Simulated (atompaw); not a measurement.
# Samarium: generating and testing a PAW (atompaw) potential

Aim: build the potential from the settings below, then test how well it stands in for the atom: scattering, ghost states and the plane-wave cutoff that it needs.

The numbers are computed with atompaw 4.2.0.5 (PBEsol, scalar-relativistic, spin-unpolarised reference atom).

**1. Starting point**

Typed settings, in words:

```
element                 : samarium (Sm, Z = 62)
type                    : PAW
frozen core             : [Kr] 4d10 4f5
valence charge          : 11
reference configuration : 5s2 5p6 5d1 6s0 6p0 (charge +2)
partial waves           : 5s (bound): rc 2.05 bohr; 6s (bound, empty): rc 2.95 bohr; 5p (bound): rc 2.30 bohr; 6p (bound, empty): rc 2.95 bohr; 5d (bound): rc 2.95 bohr; 5d channel at 3.55 Ry: rc 2.95 bohr
local potential         : troulliermartins scheme with l = 3 at -0.5 Ry, radius 2.50 bohr
core correction         : smooth core density matched at 2.75 bohr
augmentation charge     : sinc compensation charge, radius 2.15 bohr; PAW radius 2.95 bohr; waves and projectors: custom polynom2 7 10 vanderbiltortho
```

An earlier all-electron run gives the scale for the radii.

All-electron outer shells of the reference configuration (PBEsol, scalar-relativistic, ld1.x):

| shell | level (eV) | outermost node (bohr) | outermost maximum (bohr) |
| --- | --- | --- | --- |
| 5s | -60.21 | 0.68 | 1.25 |
| 5p | -39.42 | 0.73 | 1.42 |
| 4f | -21.46 | – | 0.61 |
| 5d | -15.10 | 0.83 | 1.94 |
| 6s | -14.47 | 1.65 | 3.15 |
| 6p | -10.35 | 1.93 | 3.85 |
| 5f | -4.27 | 1.38 | 5.74 |

**2. The generation run**

Input file Sm.input:

```
Sm 62
GGA-PBESOL scalarrelativistic loggrid 2001 logderivrange -6 5 276
6 6 5 4 0 0
6 0 0
6 1 0
5 2 1
4 3 5
0 0 0
c
c
c
c
v
v
c
c
c
v
v
c
c
v
c
2
2.95 2.15 2.50 2.75
n
n
y
3.55
n
custom polynom2 7 10 vanderbiltortho sinc
3 -0.5 troulliermartins
2.05
2.95
2.30
2.95
2.95
2.95
PWSCFOUT
UPFDX 0.0125d0 UPFXMIN -7.d0 UPFZMESH 62.d0
END
```

Started as:

```sh
$ atompaw < Sm.input > Sm.log
```

What the program wrote to the file Sm (summary file):

```text
 Completed calculations for Sm (AE)

 Exchange-correlation type: GGA, Perdew-Burke-Ernzerhof modified (PBEsol)

 Radial integration grid is logarithmic 
 r0 =   1.0892634E-04 h =   6.7534333E-03   n =      2001 rmax =   8.0000000E+01

 Scalar relativistic calculation

 AEatom converged in  29 iterations
   nz     =  62.00
   delta  =       1.608862548561E-15

 All Electron Orbital energies:         
  n  l      occupancy      energy
  1  0      2.0000000E+00 -3.4309113E+03
  2  0      2.0000000E+00 -5.6191229E+02
  3  0      2.0000000E+00 -1.2431492E+02
  4  0      2.0000000E+00 -2.5889149E+01
  5  0      2.0000000E+00 -4.4255964E+00
  6  0      0.0000000E+00 -1.0634515E+00
  2  1      6.0000000E+00 -5.0144843E+02
  3  1      6.0000000E+00 -1.0541724E+02
  4  1      6.0000000E+00 -1.9667534E+01
  5  1      6.0000000E+00 -2.8969959E+00
  6  1      0.0000000E+00 -7.6051462E-01
  3  2      1.0000000E+01 -7.9821381E+01
  4  2      1.0000000E+01 -1.0938006E+01
  5  2      1.0000000E+00 -1.1100214E+00
  4  3      5.0000000E+00 -1.5772630E+00

 Total energy
   Total                    :   -20845.51400062476387

 ---
 Completed calculations for Sm (SC)

 Exchange-correlation type: GGA, Perdew-Burke-Ernzerhof modified (PBEsol)

 Radial integration grid is logarithmic 
 r0 =   1.0892634E-04 h =   6.7534333E-03   n =      2001 rmax =   8.0000000E+01

 Scalar relativistic calculation

 SCatom converged in   2 iterations
   nz     =  62.00
   delta  =       5.540005511998E-17

 Valence Electron Orbital energies:         
  n  l      occupancy      energy
   5  0      2.0000000E+00 -4.4255964E+00
   6  0      0.0000000E+00 -1.0634515E+00
   5  1      6.0000000E+00 -2.8969959E+00
   6  1      0.0000000E+00 -7.6051462E-01
   5  2      1.0000000E+00 -1.1100214E+00

 Total energy
   Total                    :   -20845.51400062571338
   Valence                  :     -518.58446645288132

 PAW parameters: 
       lmax =            2
         rc =    2.9633363465455096     
        irc =         1513
   rc_shape =    2.1573717099735883     
    rc_vloc =    2.5029578784114674     
    rc_core =    2.7511669757510853     
   Vloc: Norm-conserving Troullier-Martins with l= 3;e=  -5.0000E-01
   Projector type: improved polynomial pseudization + Vanderbilt ortho.
   Sinc^2 compensation charge shape zeroed at   2.1574E+00

 Number of basis functions     6
 No.   n  nodes  l      Energy         Cp coeff         Occ
  1    5    4    0   -0.4425596E+01  0.1440559E+00  0.2000000E+01
  2    6    5    0   -0.1063451E+01  0.3792517E+01  0.0000000E+00
  3    5    3    1   -0.2896996E+01  0.6666682E+00  0.6000000E+01
  4    6    4    1   -0.7605146E+00  0.5870149E+01  0.0000000E+00
  5    5    2    2   -0.1110021E+01  0.2714843E+03  0.1000000E+01
  6  999    3    2    0.3550000E+01 -0.1974642E+02  0.0000000E+00

 Eigenvalues of overlap operator (in the basis of projectors):
    1        8.64196616E-02
    2        3.06982040E-01
    3        6.66169949E-01
    4        2.02434664E+02
    5        1.11214184E+04
    6        5.52148210E+10

 Orbital leakage outside PAW augmentation regions
   orb  is_core?  %out_of_sphere
   1 0    T           0.00
   2 0    T           0.00
   3 0    T           0.00
   4 0    T           0.00
   5 0    F           0.43
   6 0    F          67.24
   2 1    T           0.00
   3 1    T           0.00
   4 1    T           0.00
   5 1    F           2.16
   6 1    F          85.23
   3 2    T          -0.00
   4 2    T           0.00
   5 2    F          23.86
   4 3    T           0.51

 Summary of PAW energies
   Total valence energy     :   -518.58444285010069
   Smooth energy            :     -6.06007791729250
   One center               :   -512.52436493280823
   Smooth kinetic           :     15.26848030720394
   Vloc energy              :    -27.66394735225981
   Smooth exch-corr         :     -8.43784959089724
   One-center xc            :   -453.38563552181830
```

Wall time 13 s (1 thread, shared host).

Partial waves on a coarse radial grid (AE all-electron, PS pseudo):

```tsv
r (bohr)	5s AE	5s PS
0.113	0.0241	0.2039
0.227	0.2971	0.4021
0.340	-0.2670	0.5840
0.454	-0.5442	0.7464
0.567	-0.3818	0.8814
0.681	-0.0100	0.9878
0.794	0.3715	1.0617
0.908	0.6762	1.1043
1.021	0.8748	1.1161
1.135	0.9799	1.1003
1.248	1.0094	1.0610
1.362	0.9857	1.0022
1.475	0.9277	0.9298
1.588	0.8499	0.8481
1.702	0.7621	0.7605
1.815	0.6732	0.6726
1.929	0.5865	0.5864
2.042	0.5063	0.5063
2.156	0.4328	0.4328
2.269	0.3678	0.3678
2.383	0.3102	0.3102
2.496	0.2607	0.2607
2.610	0.2178	0.2178
2.723	0.1815	0.1815
2.837	0.1505	0.1505
2.950	0.1247	0.1247
```

**3. Scattering by logarithmic derivatives**

Taken from the files of the generation run. The phase is arctan(r·u′/u) with u = r·R, unwrapped, with energies in Ry. A pole is an energy at which the radial function vanishes at the test radius. The pseudo phase is shifted by a multiple of π to meet the all-electron one at the reference energy. Levels narrower than the energy grid can be missing from the poles. Where the grid stepped over a known ghost or core level, its pole and its step of π were put in at the level's energy. The last column is the largest difference on the grid between −1 and +1 Ry.

| channel | radius (bohr) | reference (Ry) | poles AE | poles PS | window around the reference with phases within 0.05 rad (Ry) | largest difference near zero (rad) |
| --- | --- | --- | --- | --- | --- | --- |
| s | 2.96 | -1.06 | -4.37, 1.47 | -4.37, -3.29, 1.05 | -3.3 to 1.2 | 0.042 |
| p | 2.96 | -0.76 | -2.75, 2.74 | -2.75, -0.01, 3.20 | -3.0 to -0.5 | 2.609 |
| d | 2.96 | -1.11 | -0.46, 4.97 | -0.49, 4.42 | below 0.7 | 0.074 |

Phases (rad) along the scan:

```tsv
E (Ry)	p AE	p PS	d AE	d PS
-6.00	1.407	1.397	1.417	1.415
-5.52	1.396	1.385	1.409	1.406
-5.04	1.381	1.370	1.399	1.396
-4.56	1.362	1.349	1.387	1.383
-4.08	1.332	1.317	1.371	1.367
-3.60	1.270	1.251	1.351	1.345
-3.12	0.822	0.775	1.322	1.316
-2.64	-1.642	-1.649	1.276	1.269
-2.16	-1.768	-1.779	1.190	1.180
-1.68	-1.845	-1.857	0.939	0.923
-1.20	-1.945	-1.952	-0.621	-0.624
-0.72	-2.132	-2.132	-1.459	-1.466
-0.24	-2.649	-3.121	-1.634	-1.649
0.24	-3.772	-5.329	-1.737	-1.764
0.72	-4.316	-6.552	-1.847	-1.897
1.20	-4.508	-7.313	-2.039	-2.157
1.68	-4.603	-7.573	-2.600	-2.947
2.16	-4.662	-7.699	-3.849	-4.015
2.64	-4.704	-7.779	-4.345	-4.374
3.12	-4.740	-7.844	-4.512	-4.516
3.60	-4.773	-7.909	-4.595	-4.595
4.08	-4.808	-7.993	-4.647	-4.655
4.56	-4.851	-8.152	-4.685	-4.773
```

**4. Cutoff and ghost test in a Bessel basis**

This step uses the generator's waves and projectors in a separate script. Basis: spherical Bessel functions vanishing at 20 bohr, q² up to the cutoff; potential fixed at the reference.

All-electron valence levels (Ry): 5s -4.4256, 6s -1.0635, 5p -2.8970, 6p -0.7605, 5d -1.1100. The lowest levels of each channel (Ry) by cutoff; the last column sums, over occupied levels, occupation times the distance from the level at 400 Ry. A positive value at high cutoff is not a bound level.

```tsv
cutoff (Ry)	s #1	s #2	s #3	p #1	p #2	d #1	f #1	Σ f·Δε (mRy)
8	-4.4112	-1.0628	-0.4497	-2.8774	-0.7580	-1.0784	-0.3089	178.0
12	-4.4254	-1.0632	-0.4500	-2.8918	-0.7601	-1.1058	-0.3089	35.7
18	-4.4256	-1.0634	-0.4508	-2.8957	-0.7603	-1.1075	-0.3093	10.2
21	-4.4256	-1.0634	-0.4511	-2.8966	-0.7604	-1.1087	-0.3097	3.5
25	-4.4256	-1.0634	-0.4515	-2.8969	-0.7604	-1.1094	-0.3105	1.2
35	-4.4256	-1.5204	-1.0634	-2.8970	-0.7605	-1.1097	-0.3122	0.5
45	-4.4256	-2.9117	-1.0635	-2.8970	-0.7605	-1.1099	-0.3135	0.4
400	-4.4256	-3.2905	-1.0635	-2.8970	-0.7605	-1.1100	-0.3145	0.0
```

The sum stays within 10 mRy from 21 Ry and within 1 mRy from 35 Ry. The sum leaves out empty levels, which can need more. Ghost test: ghost state, bound below the all-electron valence or empty levels of the same l: s at -44.8 eV.

**5. What came out**

| quantity | value |
| --- | --- |
| cutoffs for 10 and 1 mRy, occupied levels | 21 Ry and 35 Ry |
| bound ghosts | s at -44.77 eV |
| largest phase difference near zero energy, channels read | 2.609 rad |
| lowest eigenvalue of the overlap (Bessel basis) | 0.118 (s) |
| share of valence orbitals outside the PAW sphere | 5s 0 %, 6s 67 %, 5p 2 %, 6p 85 %, 5d 24 % |
| UPF file | written |

**Reading.** It has a bound ghost (s), a state that the atom doesn't have, and that rules the file out. By its cutoff, 21 Ry for the looser tolerance, it is soft on the atom at that tolerance. Near zero energy the largest phase difference among the channels read is 2.61 rad, in the p channel. The pseudo curves have poles with no partner nearby in the atom's: s at -3.29 Ry, p at -0.01 Ry. All of this concerns the isolated atom, not yet a solid.
